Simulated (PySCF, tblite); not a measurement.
**C₄H₁₁GeNSi: geometry, infrared bands and NMR shifts**

Wanted: the infrared bands and NMR shifts of C₄H₁₁GeNSi (`[SiH3][N]([GeH3])[C@]12C[C@H]1C2`), by calculation.

Computed with tblite 0.8.0 and PySCF 2.14.0, with density-fitted response routines of our own, on a single molecule in the gas phase. Atoms count from 0, in the outputs and in this text.

### Step 1. Starting geometry

18 atoms, charge 0, multiplicity 1; geometry from: force field or distance geometry start.

Bonds of the start (Å): Si0–N1 1.82, N1–Ge2 1.88, N1–C3 1.48, C3–C4 1.54, C4–C5 1.51, C5–C6 1.51, C5–C3 1.55, C6–C3 1.52, Si0–H7 1.48, Si0–H8 1.47, Si0–H9 1.46, Ge2–H10 1.56, Ge2–H11 1.54, Ge2–H12 1.55, C4–H13 1.10, C4–H14 1.10, C5–H15 1.10, C6–H16 1.10, C6–H17 1.11.

### Step 2. Geometry optimisation with GFN2-xTB

Job settings and geometry (Å):

```
{"job": {"kind": "relax", "xc": "GFN2-xTB", "basis": "xTB"}, "charge": 0, "multiplicity": 1}
Si     1.238700    -1.708200    -0.121700
N      0.325600    -0.191800    -0.553400
Ge     1.701100     1.090000    -0.685200
C     -0.598700     0.172400     0.546400
C     -1.681700    -0.883900     0.820900
C     -2.038400     0.335400    -0.001100
C     -1.232300     1.549700     0.400500
H      1.801600    -1.582100     1.236500
H      0.352900    -2.882100    -0.182800
H      2.312300    -1.934700    -1.081900
H      1.174500     2.347500    -1.438400
H      2.876300     0.534700    -1.514600
H      2.184500     1.490000     0.735600
H     -2.113600    -0.853100     1.830300
H     -1.704700    -1.796100     0.199200
H     -2.032100     0.151500    -1.083800
H     -0.978100     2.178400    -0.470500
H     -1.596900     1.988800     1.352600
```

Launch:

```
OMP_NUM_THREADS=1 python probes_run.py task.json out
```

One launch serves the whole session: the jobs run in the order shown.

What it wrote:

```text
step      E/eV     max force
  0    -561.66013    2.878
  1    -562.09680    1.803
  2    -562.45704    1.383
  3    -562.59814    1.218
  4    -562.70316    0.647
  5    -562.74440    0.657
  6    -562.88001    0.815
  7    -562.93926    0.870
  8    -563.01410    0.721
  9    -563.06395    0.485
 10    -563.11145    0.444
 11    -563.15165    0.407
 12    -563.17835    0.311
 13    -563.19284    0.294
 14    -563.20232    0.269
 15    -563.21047    0.224
 16    -563.21810    0.134
 17    -563.22329    0.160
 18    -563.23013    0.178
 19    -563.23451    0.180
 20    -563.23815    0.146
 21    -563.24029    0.091
 22    -563.24145    0.067
 23    -563.24215    0.060
 24    -563.24279    0.061
 25    -563.24349    0.071
 26    -563.24426    0.067
 27    -563.24510    0.066
 28    -563.24614    0.091
 29    -563.24753    0.123
 30    -563.24920    0.121
 31    -563.25081    0.099
 32    -563.25225    0.099
 33    -563.25388    0.114
 34    -563.25619    0.135
 35    -563.25933    0.163
 36    -563.26304    0.180
 37    -563.26721    0.197
 38    -563.27176    0.146
 39    -563.27666    0.186
 40    -563.28152    0.185
 41    -563.28529    0.168
 42    -563.28820    0.162
 43    -563.28785    0.226
 44    -563.29297    0.122
 45    -563.29528    0.109
 46    -563.30155    0.181
 47    -563.30474    0.205
 48    -563.30872    0.177
 49    -563.31253    0.110
 50    -563.31528    0.081
 51    -563.31694    0.094
 52    -563.31892    0.114
 53    -563.32144    0.128
 54    -563.32442    0.106
 55    -563.32690    0.103
 56    -563.32865    0.094
 57    -563.33012    0.105
 58    -563.33199    0.107
 59    -563.33470    0.136
 60    -563.33798    0.163
 61    -563.34030    0.149
 62    -563.34291    0.126
 63    -563.34460    0.066
 64    -563.34596    0.084
 65    -563.34714    0.087
 66    -563.34919    0.094
 67    -563.35140    0.103
 68    -563.35391    0.096
 69    -563.35609    0.120
 70    -563.35788    0.118
 71    -563.35932    0.078
 72    -563.36061    0.085
 73    -563.36180    0.078
 74    -563.36323    0.132
 75    -563.36509    0.092
 76    -563.36726    0.069
 77    -563.36835    0.074
 78    -563.36928    0.071
 79    -563.36999    0.068
 80    -563.37090    0.059
 81    -563.37192    0.079
 82    -563.37285    0.088
 83    -563.37346    0.059
 84    -563.37382    0.052
 85    -563.37408    0.034
 86    -563.37432    0.044
 87    -563.37456    0.041
 88    -563.37480    0.033
 89    -563.37500    0.042
 90    -563.37521    0.053
 91    -563.37543    0.048
 92    -563.37564    0.033
 93    -563.37582    0.036
 94    -563.37599    0.038
 95    -563.37615    0.047
 96    -563.37633    0.042
 97    -563.37654    0.029
 98    -563.37676    0.036
 99    -563.37697    0.035
100    -563.37719    0.035
101    -563.37738    0.031
102    -563.37753    0.024
103    -563.37761    0.028
104    -563.37766    0.016
105    -563.37769    0.018
106    -563.37776    0.028
107    -563.37784    0.030
108    -563.37793    0.021
109    -563.37800    0.020
110    -563.37804    0.016
111    -563.37809    0.020
112    -563.37815    0.027
113    -563.37823    0.028
114    -563.37828    0.018
115    -563.37832    0.016
116    -563.37835    0.017
117    -563.37841    0.019
118    -563.37849    0.022
119    -563.37857    0.016
120    -563.37862    0.015
121    -563.37864    0.016
122    -563.37866    0.015
123    -563.37868    0.010
```

Step by step: (not every step is listed)

```csv
step,energy from step 0 (eV),largest force (eV/Å)
0,0.0000,2.8782
1,-0.4367,1.8027
2,-0.7969,1.3832
3,-0.9380,1.2184
4,-1.0430,0.6470
5,-1.0843,0.6566
6,-1.2199,0.8153
7,-1.2791,0.8700
8,-1.3540,0.7207
19,-1.5744,0.1800
30,-1.5891,0.1211
41,-1.6252,0.1676
52,-1.6588,0.1140
63,-1.6845,0.0658
74,-1.7031,0.1318
85,-1.7140,0.0341
96,-1.7162,0.0424
107,-1.7177,0.0300
118,-1.7184,0.0223
119,-1.7184,0.0162
120,-1.7185,0.0145
121,-1.7185,0.0162
122,-1.7185,0.0151
123,-1.7186,0.0096
```

Close pairs (by a distance rule), those that changed most:

```csv
bond,before (Å),after (Å),change (Å)
Si0–N1,1.822,1.738,-0.084
N1–C3,1.482,1.399,-0.083
Ge2–H12,1.553,1.499,-0.054
C3–C5,1.549,1.497,-0.052
Ge2–H10,1.558,1.506,-0.051
Ge2–H11,1.542,1.491,-0.051
N1–Ge2,1.885,1.834,-0.050
C3–C4,1.538,1.491,-0.047
```

The next job starts from the end point, and lists it.

### Step 3. Harmonic vibrations with GFN2-xTB

Job settings and geometry (Å):

```
{"job": {"kind": "ir", "xc": "GFN2-xTB", "basis": "xTB"}, "charge": 0, "multiplicity": 1}
Si     1.236292    -1.846098    -0.130758
N      0.785751    -0.172132    -0.008615
Ge     1.675303     1.179872    -0.872146
C     -0.498085     0.131297     0.458353
C     -1.632542    -0.737011     0.884276
C     -1.851498     0.327204    -0.150067
C     -1.200715     1.437978     0.620087
H      0.915687    -2.458523     1.158296
H      0.525121    -2.539951    -1.216066
H      2.671301    -1.831303    -0.407532
H      0.936404     1.609030    -2.112774
H      3.022597     0.648711    -1.226733
H      1.780679     2.341724     0.069016
H     -2.066109    -0.605834     1.872157
H     -1.623860    -1.767804     0.549747
H     -2.259991     0.290012    -1.136288
H     -0.817638     2.280558     0.049512
H     -1.607458     1.718587     1.587878
```

What it wrote:

```text
mode    cm-1     km/mol
  1      20.6      0.01
  2     111.2      3.39
  3     133.5      0.30
  4     146.5      0.39
  5     189.9      0.70
  6     207.0      1.13
  7     331.3      7.92
  8     365.3      4.78
  9     398.2      1.46
 10     447.5      5.72
 11     535.8     51.64
 12     555.0     26.38
 13     574.9    130.30
 14     594.4     65.03
 15     732.7     44.72
 16     750.3    372.01
 17     760.2    275.72
 18     787.6      9.30
 19     793.7    275.38
 20     813.7    199.60
 21     817.8    191.31
 22     837.6    255.89
 23     859.5     26.64
 24     884.3      3.69
 25     918.1    160.54
 26     935.1      2.28
 27    1016.5     39.81
 28    1035.0     42.52
 29    1063.1      1.95
 30    1067.1      0.22
 31    1094.1      5.22
 32    1123.4      7.85
 33    1210.0     61.07
 34    1294.7     13.83
 35    1438.2     58.25
 36    1462.3      3.65
 37    1553.7    112.34
 38    1922.6    210.17
 39    2004.1    396.46
 40    2079.0    369.98
 41    2172.0    355.10
 42    2253.9    197.34
 43    2262.3    379.39
 44    2978.9      6.43
 45    2982.6    102.06
 46    2995.3     65.30
 47    3045.3     46.67
 48    3175.5     25.15
```

Which atoms move in the most intense modes:

```csv
cm⁻¹,km/mol,atoms
750,372.0,"H9 23 %, H11 19 %, H7 19 %, H12 18 %"
760,275.7,"H9 34 %, H7 22 %, H11 16 %"
794,275.4,"H8 55 %, H7 27 %"
838,255.9,"H12 42 %, H10 42 %"
2004,396.5,"H12 75 %, H10 17 %"
2079,370.0,"H11 85 %, H12 11 %"
2172,355.1,H8 96 %
2262,379.4,"H9 77 %, H7 19 %"
```

### Step 4. NMR shieldings: PBE0/pcSseg-1

Same as in step 3 but for these lines:

```diff
@@ -1,2 +1,2 @@
-{"job": {"kind": "ir", "xc": "GFN2-xTB", "basis": "xTB"}, "charge": 0, "multiplicity": 1}
+{"job": {"kind": "nmr", "xc": "PBE0", "basis": "pcSseg-1"}, "charge": 0, "multiplicity": 1}
 Si     1.236292    -1.846098    -0.130758
```

Level: GIAO PBE0/pcSseg-1 NMR shielding, non-relativistic, gas phase.

What it wrote:

```text
coarse grid: 66864 points
cycle   1  E = -2579.2373694163  dE =  4.044e-01  |g| = 9.241e-01  |ddm| = 4.038e+00
cycle   2  E = -2579.1960427223  dE =  4.133e-02  |g| = 9.864e-01  |ddm| = 1.157e+00
cycle   3  E = -2579.3086614476  dE = -1.126e-01  |g| = 1.509e-01  |ddm| = 7.844e-01
cycle   4  E = -2579.3123227987  dE = -3.661e-03  |g| = 7.615e-02  |ddm| = 1.963e-01
cycle   5  E = -2579.3135041402  dE = -1.181e-03  |g| = 9.950e-03  |ddm| = 8.005e-02
cycle   6  E = -2579.3135260330  dE = -2.189e-05  |g| = 3.404e-03  |ddm| = 1.321e-02
cycle   7  E = -2579.3135284739  dE = -2.441e-06  |g| = 6.325e-04  |ddm| = 3.343e-03
final grid: 139880 points
cycle   8  E = -2579.3135925670  dE = -1.125e-07  |g| = 7.198e-04  |ddm| = 3.759e-03
cycle   9  E = -2579.3135924866  dE =  8.041e-08  |g| = 9.504e-04  |ddm| = 1.467e-03
cycle  10  E = -2579.3135926838  dE = -1.972e-07  |g| = 8.894e-05  |ddm| = 8.279e-04
cycle  11  E = -2579.3135926856  dE = -1.733e-09  |g| = 3.186e-05  |ddm| = 1.265e-04
cycle  12  E = -2579.3135926858  dE = -1.978e-10  |g| = 6.001e-06  |ddm| = 3.046e-05
converged SCF energy = -2579.3135926858

GIAO shielding tensors (ppm)
atom      isotropic    diamagn.    paramagn.     s11        s22        s33       span
  0 Si     399.042     881.395    -482.352    357.691    366.514    472.922    115.231
  1 N      267.533     332.901     -65.368    236.035    257.436    309.130     73.095
  2 Ge    1468.878    2756.737   -1287.859   1352.072   1394.475   1660.086    308.014
  3 C      146.883     242.116     -95.233    119.165    132.066    189.419     70.253
  4 C      152.628     255.254    -102.626    141.170    143.986    172.728     31.558
  5 C      188.651     260.721     -72.071    158.046    200.837    207.068     49.022
  6 C      154.060     255.534    -101.474    141.424    144.664    176.093     34.669
  7 H       26.826      30.415      -3.589     23.344     24.805     32.328      8.984
  8 H       26.960      30.431      -3.472     23.153     24.241     33.486     10.333
  9 H       27.035      30.448      -3.413     22.528     26.153     32.424      9.896
 10 H       27.278      29.923      -2.645     20.341     22.958     38.536     18.195
 11 H       27.344      29.864      -2.520     19.958     23.375     38.701     18.743
 12 H       27.169      29.768      -2.599     20.414     22.933     38.161     17.747
 13 H       30.978      30.672       0.306     25.369     27.328     40.236     14.867
 14 H       29.712      32.904      -3.192     24.287     27.244     37.606     13.319
 15 H       30.204      34.495      -4.291     25.128     27.232     38.252     13.125
 16 H       29.844      32.996      -3.151     23.596     29.043     36.894     13.298
 17 H       31.124      30.779       0.345     25.343     27.507     40.523     15.179
```

Wall time 75 s (1 thread of Arm Neoverse N1, shared host); peak memory 0.94 GiB.

Shifts follow as δ = σ(reference) − σ, with reference shieldings (ppm) from runs at the same level and on the same kind of geometry: 1H TMS 31.72, 13C TMS 186.9, 29Si TMS 349.2, 15N NH3 267.7, 73Ge GeMe4 1331. The references are single molecules in the gas phase, so shifts against H2O, NH3, PH3, H3PO4 or CFCl3 are not on the usual liquid scales and can be off by tens of ppm. Atoms listed in one row are averaged.

| atoms | environment | σ (ppm) | δ (ppm) |
| --- | --- | --- | --- |
| C3 | three-membered-ring carbon | 146.9 | 40.0 |
| C4, C6 | three-membered-ring carbon | 153.3 | 33.6 |
| C5 | three-membered-ring carbon | 188.7 | -1.7 |
| H7, H8, H9 | hydrogen on a silicon bonded to N | 26.94 | 4.78 |
| H10, H11, H12 | hydrogen on a germanium bonded to N | 27.26 | 4.45 |
| H14, H16 | hydrogen on a three-membered-ring carbon | 29.78 | 1.94 |
| H15 | hydrogen on a three-membered-ring carbon | 30.20 | 1.51 |
| H13, H17 | hydrogen on a three-membered-ring carbon | 31.05 | 0.67 |
| Si0 | silicon bonded to N, 3 H | 399.0 | -49.9 |
| N1 | nitrogen bonded to C, Ge, Si | 267.5 | 0.2 |
| Ge2 | germanium bonded to N, 3 H | 1469 | -138 |

Charges from the same density, by scheme (e):

| atoms | Mulliken | IAO | Hirshfeld | ESP fit |
| --- | --- | --- | --- | --- |
| Si0 | 0.62 | 0.74 | 0.34 | 0.45 |
| N1 | -0.99 | -0.70 | -0.25 | -0.44 |
| Ge2 | 0.42 | 0.61 | 0.36 | 0.33 |
| C3 | 0.05 | 0.11 | 0.04 | 0.31 |
| C4, C6 | -0.11 | -0.28 | -0.08 | -0.46 |
| C5 | -0.18 | -0.20 | -0.07 | -0.08 |

Mayer bond orders: Si0–N1 0.93, N1–Ge2 0.80, N1–C3 0.92, C3–C4 1.04, C4–C5 0.94, C5–C6 0.94, C5–C3 0.80, C6–C3 1.03.

Ring of atoms C3, C4, C5: NICS(0) -44.8, NICS(1) -9.7, NICS(1)zz -18.4 ppm (means of both faces; NICS(1) differs between them: -13.4 and -6.1).

In rings of three or four atoms NICS is ruled by the nearby σ bonds, so it says little on aromaticity.

Ring of atoms C3, C5, C6: NICS(0) -44.7, NICS(1) -9.8, NICS(1)zz -19.0 ppm (means of both faces; NICS(1) differs between them: -13.4 and -6.3).

In rings of three or four atoms NICS is ruled by the nearby σ bonds, so it says little on aromaticity.

### Step 5. Results

```
                                                               quantity                             value
                              strongest single infrared mode (GFN2-xTB)             2004 cm⁻¹, 396 km/mol
                                           zero-point energy (GFN2-xTB)                     79.7 kcal/mol
13C shifts against TMS (PBE0/pcSseg-1, means over atoms taken as alike)              40.0, 33.6, -1.7 ppm
 1H shifts against TMS (PBE0/pcSseg-1, means over atoms taken as alike)  4.78, 4.45, 1.94, 1.51, 0.67 ppm
                                29Si shifts against TMS (PBE0/pcSseg-1)                         -49.9 ppm
                                 15N shifts against NH3 (PBE0/pcSseg-1)                           0.2 ppm
                              73Ge shifts against GeMe4 (PBE0/pcSseg-1)                          -138 ppm
```

In words: Over 123 steps the energy fell by 1.719 eV; of the close pairs, Si0–N1 changed most, 1.822 to 1.738 Å. No mode is imaginary among the 48: a minimum at this level. The strongest single mode, at 2004 cm⁻¹, moves mainly H12. GFN2-xTB is a fitted tight-binding method: band positions and strengths are rough. Its intensities can rank the bands wrongly. At PBE0/pcSseg-1: The widest tensor belongs to Ge2: span 308 ppm, with a paramagnetic part of -1288 ppm. Spin-orbit coupling is left out, which matters for shieldings and couplings at and beside the heavy atoms.
